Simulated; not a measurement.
# NiSb: LAPW beside PAW

Computed with an electronic-structure code (DFT r²SCAN, scalar-relativistic, unless a step's input says otherwise).

## 1. Starting point

Symmetry: P6_3/mmc, No. 194, hexagonal system. The conventional cell has a = 3.930 Å, b = 3.930 Å, c = 5.116 Å, α = 90.00°, β = 90.00°, γ = 120.00°. Around Ni (site symmetry -3m) lie 2 Ni at 2.56 Å and 6 Sb at 2.60 Å. Sb (site symmetry -6m2) has 6 Ni at 2.60 Å as nearest neighbours.

As a file:

```
CELL_PARAMETERS angstrom
3.92967 0.00000 0.00000
-1.96483 3.40319 0.00000
0.00000 0.00000 5.11619
ATOMIC_POSITIONS crystal
Ni 0.00000 0.00000 0.00000
Ni 0.00000 0.00000 0.50000
Sb 0.33333 0.66667 0.25000
Sb 0.66667 0.33333 0.75000
```

The cell is one relaxed in the Materials Project, used as it stands.

Atoms are numbered in the order of the input: Ni1, Ni2, Sb3, Sb4.

## 2. All-electron LAPW

input.yaml

```yaml
crystal:
  lattice:
    - [3.929669766, 0.0, 0.0]
    - [-1.964834883, 3.4031938458, 0.0]
    - [0.0, 0.0, 5.11618717]
  atoms:
    - { symbol: Ni, position: [0.0, 0.0, 0.0] }
    - { symbol: Ni, position: [0.0, 0.0, 0.5] }
    - { symbol: Sb, position: [0.3333333333, 0.6666666667, 0.25] }
    - { symbol: Sb, position: [0.6666666667, 0.3333333333, 0.75] }
kpoints:
  mp_grid: { grid: [10, 10, 7] }
  band_path:
    path:
      - [0.0, 0.0, 0.0]
      - [0.5, 0.0, 0.0]
      - [0.3333333333, 0.3333333333, 0.0]
      - [0.0, 0.0, 0.0]
      - [0.0, 0.0, 0.5]
      - [0.5, 0.0, 0.5]
      - [0.3333333333, 0.3333333333, 0.5]
      - [0.0, 0.0, 0.5]
      - [0.5, 0.0, 0.5]
    npoints: 14
scf:
  occupations: { method: fermi_dirac, width: 0.08 }
hamiltonian:
  xc: r2scan
  pseudopotentials: { kind: all_electron, lapw: { basis_error: 0.001 } }
output:
  forces: true
  stress: true
  eigenvalues: true
  fatbands: true
  populations: true
  dos: { projected: true, de: 0.2, e_range: [-14, 8] }
```

On the command line:

```
$ dft run input.yaml --threads 1 --pin off --max-ram 4096MiB --backend cpu --events-out ev --progress --plain --runs-dir out
```

**Question.** How long does this run take on 1 thread of AMD EPYC 7R43 (Zen 3), shared host?

About 3.3 min.
